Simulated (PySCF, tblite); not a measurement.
# C₄H₇BrN₂Si: geometry, infrared bands and NMR shifts

Aim: predict the infrared bands and NMR shifts of C₄H₇BrN₂Si (`Cc1cn([SiH3])c(Br)n1`).

Programs: tblite 0.8.0 and PySCF 2.14.0, with density-fitted response routines of our own. Each step states its level of theory. These are calculated values for one molecule in the gas phase, unless marked as measured. Atoms are numbered from 0 throughout.

### Step 1. The molecule as given

15 atoms, charge 0, multiplicity 1; geometry from: force field or distance geometry start.

Bonds of the start (Å): C0–C1 1.47, C1–C2 1.39, C2–N3 1.36, N3–Si4 1.75, N3–C5 1.37, C5–Br6 1.92, C5–N7 1.31, N7–C1 1.37, C0–H8 1.10, C0–H9 1.10, C0–H10 1.10, C2–H11 1.08, Si4–H12 1.48, Si4–H13 1.48, Si4–H14 1.49.

### Step 2. Optimising the geometry with GFN2-xTB

The job: settings as JSON, then the geometry in Å.

```
{"job": {"kind": "relax", "xc": "GFN2-xTB", "basis": "xTB"}, "charge": 0, "multiplicity": 1}
C     -2.719300    -0.214700     0.068100
C     -1.262900    -0.272100    -0.093200
C     -0.282800     0.581200     0.397600
N      0.893300     0.061800    -0.043000
Si     2.466500     0.743000     0.295400
C      0.620300    -1.085300    -0.744900
Br     1.861900    -2.272100    -1.600400
N     -0.667200    -1.300300    -0.780700
H     -3.024100     0.661000     0.652900
H     -3.100300    -1.107400     0.585200
H     -3.211900    -0.153600    -0.913800
H     -0.370300     1.489400     0.981800
H      3.305100    -0.210400     1.063700
H      2.334300     1.988400     1.091200
H      3.153100     1.099200    -0.981700
```

Launch:

```sh
$ OMP_NUM_THREADS=1 python probes_run.py task.json out
```

The driver reads the jobs from task.json and runs them one after another.

Log:

```text
step      E/eV     max force
  0    -648.49293    1.839
  1    -648.61161    1.081
  2    -648.67600    0.798
  3    -648.71173    0.384
  4    -648.72202    0.285
  5    -648.73006    0.257
  6    -648.73445    0.265
  7    -648.74089    0.257
  8    -648.74858    0.274
  9    -648.75604    0.256
 10    -648.76102    0.165
 11    -648.76359    0.121
 12    -648.76468    0.111
 13    -648.76542    0.068
 14    -648.76587    0.057
 15    -648.76627    0.076
 16    -648.76681    0.104
 17    -648.76740    0.089
 18    -648.76784    0.050
 19    -648.76813    0.043
 20    -648.76835    0.045
 21    -648.76857    0.052
 22    -648.76877    0.037
 23    -648.76894    0.036
 24    -648.76909    0.034
 25    -648.76922    0.029
 26    -648.76930    0.027
 27    -648.76936    0.023
 28    -648.76942    0.019
 29    -648.76949    0.024
 30    -648.76956    0.022
 31    -648.76960    0.017
 32    -648.76963    0.015
 33    -648.76967    0.015
 34    -648.76970    0.015
 35    -648.76972    0.010
 36    -648.76974    0.010
 37    -648.76976    0.011
 38    -648.76978    0.013
 39    -648.76980    0.013
 40    -648.76981    0.010
 41    -648.76982    0.006
```

Relaxation path: (not every step is listed)

```csv
step,energy from step 0 (eV),largest force (eV/Å)
0,0.0000,1.8393
1,-0.1187,1.0805
2,-0.1831,0.7981
3,-0.2188,0.3843
4,-0.2291,0.2849
5,-0.2371,0.2569
6,-0.2415,0.2646
7,-0.2480,0.2566
8,-0.2556,0.2742
10,-0.2681,0.1650
12,-0.2717,0.1114
14,-0.2729,0.0572
16,-0.2739,0.1037
18,-0.2749,0.0505
20,-0.2754,0.0446
22,-0.2758,0.0371
24,-0.2762,0.0335
26,-0.2764,0.0266
28,-0.2765,0.0191
30,-0.2766,0.0224
32,-0.2767,0.0153
34,-0.2768,0.0150
36,-0.2768,0.0095
37,-0.2768,0.0110
38,-0.2768,0.0135
39,-0.2769,0.0129
40,-0.2769,0.0103
41,-0.2769,0.0062
```

Distances of close pairs at the start and the end, largest changes first:

```csv
bond,before (Å),after (Å),change (Å)
C5–Br6,1.919,1.860,-0.059
Si4–H14,1.493,1.459,-0.034
C1–C2,1.389,1.363,-0.026
Si4–H13,1.484,1.459,-0.025
Si4–H12,1.484,1.459,-0.025
C2–N3,1.359,1.379,+0.020
C0–C1,1.466,1.485,+0.019
N3–C5,1.372,1.357,-0.015
```

The final coordinates are the input of the step that follows.

### Step 3. Vibrational analysis with GFN2-xTB

The job: settings as JSON, then the geometry in Å.

```
{"job": {"kind": "ir", "xc": "GFN2-xTB", "basis": "xTB"}, "charge": 0, "multiplicity": 1}
C     -2.739206    -0.213395     0.069415
C     -1.263004    -0.272227    -0.080943
C     -0.305285     0.575872     0.389811
N      0.921382     0.091681    -0.014200
Si     2.537837     0.724675     0.271049
C      0.608967    -1.030732    -0.709829
Br     1.942676    -2.073595    -1.479556
N     -0.657420    -1.287486    -0.777871
H     -3.019878     0.661572     0.649603
H     -3.098103    -1.111280     0.569057
H     -3.211378    -0.166678    -0.910124
H     -0.379218     1.471767     0.969897
H      3.264942    -0.299937     1.012799
H      2.280618     1.925671     1.057644
H      3.112655     1.012079    -1.038667
```

Log:

```text
mode    cm-1     km/mol
  1      65.0      0.24
  2     104.2      0.17
  3     121.6      2.32
  4     143.3      0.33
  5     161.4      0.29
  6     196.4      0.06
  7     308.3      2.44
  8     347.2      8.20
  9     388.5      4.14
 10     462.5     25.48
 11     571.6     29.19
 12     600.1     65.99
 13     609.8     25.84
 14     638.1     44.89
 15     720.8      9.70
 16     751.4     46.68
 17     754.8    102.08
 18     760.0    173.32
 19     795.4    383.38
 20     996.5      6.26
 21    1027.1     25.50
 22    1034.9      8.33
 23    1039.9     22.68
 24    1113.6     14.06
 25    1257.1     97.11
 26    1318.7     78.40
 27    1346.5    161.41
 28    1395.4     17.44
 29    1459.6      3.96
 30    1474.3      8.23
 31    1510.0    121.59
 32    1588.2     36.82
 33    2316.0    185.86
 34    2317.1    162.73
 35    2321.1    326.78
 36    3016.2     14.46
 37    3029.4     14.57
 38    3046.6     23.41
 39    3182.6     17.83
```

Which atoms move in the most intense modes:

```csv
cm⁻¹,km/mol,atoms
755,102.1,"H13 48 %, H12 17 %, H14 16 %, H11 12 %"
760,173.3,"H14 48 %, H12 46 %"
795,383.4,"H13 34 %, H14 29 %, H12 29 %"
1346,161.4,"N3 39 %, C2 17 %, C1 16 %, N7 10 %"
1510,121.6,"C5 54 %, N7 32 %"
2316,185.9,H12 95 %
2317,162.7,H14 94 %
2321,326.8,H13 93 %
```

### Step 4. Shielding tensors: PBE0/pcSseg-1

Settings changed since step 3:

```diff
@@ -1,2 +1,2 @@
-{"job": {"kind": "ir", "xc": "GFN2-xTB", "basis": "xTB"}, "charge": 0, "multiplicity": 1}
+{"job": {"kind": "nmr", "xc": "PBE0", "basis": "pcSseg-1"}, "charge": 0, "multiplicity": 1}
 C     -2.739206    -0.213395     0.069415
```

Method: GIAO PBE0/pcSseg-1 NMR shielding, non-relativistic, gas phase.

Log:

```text
coarse grid: 62008 points
cycle   1  E = -3128.6852605104  dE =  2.098e-01  |g| = 8.335e-01  |ddm| = 3.887e+00
cycle   2  E = -3128.5912077021  dE =  9.405e-02  |g| = 8.957e-01  |ddm| = 1.222e+00
cycle   3  E = -3128.7256020771  dE = -1.344e-01  |g| = 3.472e-01  |ddm| = 1.004e+00
cycle   4  E = -3128.7509179451  dE = -2.532e-02  |g| = 8.712e-02  |ddm| = 3.051e-01
cycle   5  E = -3128.7521959570  dE = -1.278e-03  |g| = 2.984e-02  |ddm| = 9.046e-02
cycle   6  E = -3128.7523904117  dE = -1.945e-04  |g| = 7.427e-03  |ddm| = 3.089e-02
cycle   7  E = -3128.7524017581  dE = -1.135e-05  |g| = 2.357e-03  |ddm| = 8.498e-03
cycle   8  E = -3128.7524030962  dE = -1.338e-06  |g| = 7.334e-04  |ddm| = 2.847e-03
final grid: 129424 points
cycle   9  E = -3128.7524163730  dE =  1.240e-07  |g| = 1.098e-03  |ddm| = 2.525e-03
cycle  10  E = -3128.7524159165  dE =  4.565e-07  |g| = 1.776e-03  |ddm| = 2.759e-03
cycle  11  E = -3128.7524166477  dE = -7.312e-07  |g| = 1.842e-04  |ddm| = 1.799e-03
cycle  12  E = -3128.7524166552  dE = -7.515e-09  |g| = 2.938e-05  |ddm| = 1.596e-04
cycle  13  E = -3128.7524166554  dE = -1.914e-10  |g| = 5.567e-06  |ddm| = 2.730e-05
converged SCF energy = -3128.7524166554

GIAO shielding tensors (ppm)
atom      isotropic    diamagn.    paramagn.     s11        s22        s33       span
  0 C      170.331     244.771     -74.440    158.560    163.662    188.770     30.210
  1 C       39.160     264.078    -224.918    -33.834     27.277    124.038    157.871
  2 C       61.396     253.476    -192.080    -10.153     73.708    120.632    130.784
  3 N       87.883     333.974    -246.091     -8.657    107.347    164.958    173.615
  4 Si     405.017     880.156    -475.139    384.090    389.425    441.536     57.445
  5 C       45.425     250.555    -205.130    -30.723     64.648    102.350    133.073
  6 Br    2119.409    3121.776   -1002.367   1570.924   1883.060   2904.243   1333.319
  7 N      -52.065     333.782    -385.847   -238.070   -108.922    190.796    428.866
  8 H       29.709      28.847       0.862     24.760     29.000     35.368     10.608
  9 H       29.187      27.534       1.653     24.711     27.338     35.511     10.800
 10 H       29.186      27.529       1.658     24.706     27.345     35.508     10.801
 11 H       25.129      34.518      -9.389     21.671     25.521     28.196      6.526
 12 H       26.630      28.722      -2.092     22.422     25.907     31.560      9.139
 13 H       26.851      29.506      -2.655     22.285     26.222     32.045      9.760
 14 H       26.628      28.722      -2.095     22.413     25.922     31.548      9.135
```

It took 68 s on 1 thread of Arm Neoverse N1, shared host; peak memory 0.84 GiB.

Shifts follow as δ = σ(reference) − σ, with reference shieldings (ppm) from runs at the same level and on the same kind of geometry: 1H TMS 31.72, 13C TMS 186.9, 29Si TMS 349.2, 15N NH3 267.7, 79Br HBr 2622. The references are single molecules in the gas phase, so shifts against H2O, NH3, PH3, H3PO4 or CFCl3 are not on the usual liquid scales and can be off by tens of ppm. Atoms listed in one row are averaged.

```csv
atoms,environment,σ (ppm),δ (ppm),δ scaled to CDCl3
C1,substituted aromatic carbon next to a ring nitrogen,39.2,147.8,142.3
C5,aromatic carbon bearing bromine,45.4,141.5,121.3
C2,aromatic CH next to a ring nitrogen,61.4,125.5,120.6
C0,methyl carbon on an aromatic ring,170.3,16.6,14.3
H11,hydrogen on an aromatic CH next to a ring nitrogen,25.13,6.59,6.32
"H12, H13, H14",hydrogen on a silicon bonded to N,26.70,5.01,–
"H8, H9, H10",hydrogen on a methyl carbon on an aromatic ring,29.36,2.36,2.33
N7,pyridine-type nitrogen of an azole,-52.1,319.8,–
N3,pyrrole-type ring nitrogen,87.9,179.8,–
Si4,"silicon bonded to N, 3 H",405.0,-55.9,–
Br6,bromine bonded to C,2119,503,–
```

The scaled column applies a straight-line fit of computed shieldings to shifts measured in CDCl3, with any fitted terms for Cl, Br or S neighbours (root-mean-square error 0.16 ppm for H, 1.9 ppm for C).

The run also stored atomic charges by several schemes (e):

```csv
atoms,Mulliken,IAO,Hirshfeld,ESP fit
C0,-0.11,-0.43,-0.12,-0.81
C1,-0.19,0.08,0.02,0.72
C2,0.15,-0.15,-0.05,-0.64
N3,-0.71,-0.36,-0.12,0.06
Si4,0.66,0.74,0.37,0.57
C5,0.45,0.10,0.07,0.12
Br6,-0.08,0.06,0.03,-0.01
N7,-0.40,-0.34,-0.21,-0.54
```

Mayer bond orders: C0–C1 1.09, C1–C2 1.56, C2–N3 1.09, N3–Si4 0.78, N3–C5 1.11, C5–Br6 1.02, C5–N7 1.63, N7–C1 1.29.

Ring of atoms C1, C2, N3, C5, N7: NICS(0) -11.4, NICS(1) -10.1, NICS(1)zz -25.5 ppm (means of both faces).

### Step 5. Results

| quantity | value |
| --- | --- |
| strongest single infrared mode (GFN2-xTB) | 795 cm⁻¹, 383 km/mol |
| zero-point energy (GFN2-xTB) | 63.3 kcal/mol |
| 13C shifts against TMS (PBE0/pcSseg-1) | 147.8, 141.5, 125.5, 16.6 ppm |
| 1H shifts against TMS (PBE0/pcSseg-1, means over atoms taken as alike) | 6.59, 5.01, 2.36 ppm |
| 15N shifts against NH3 (PBE0/pcSseg-1) | 319.8, 179.8 ppm |
| 29Si shifts against TMS (PBE0/pcSseg-1) | -55.9 ppm |
| 79Br shifts against HBr (PBE0/pcSseg-1) | 503 ppm |

**Reading.** The optimisation took 41 steps and gained 0.277 eV; among the close pairs (by a distance rule), C5–Br6 changed most, from 1.919 to 1.860 Å. All 39 modes are real, so the xTB geometry is a minimum. The strongest single mode, at 795 cm⁻¹, has its largest shares on H13, H14 and H12 (the list is cut at 3 atoms). GFN2-xTB is a fitted tight-binding method: band positions and strengths are rough. Its intensities can rank the bands wrongly. C5 stands next to heavy halogen, whose spin-orbit shielding this run leaves out, so the computed shift lies too far downfield, most of all for carbon beside Br or I. At PBE0/pcSseg-1: Shielding is most anisotropic at Br6 (span 1333 ppm, paramagnetic term -1002 ppm). NICS(1)zz of -25 ppm above the planar ring from C1 marks a diatropic (aromatic) ring current. Spin-orbit coupling is left out, which matters for shieldings and couplings at and beside the heavy atoms.
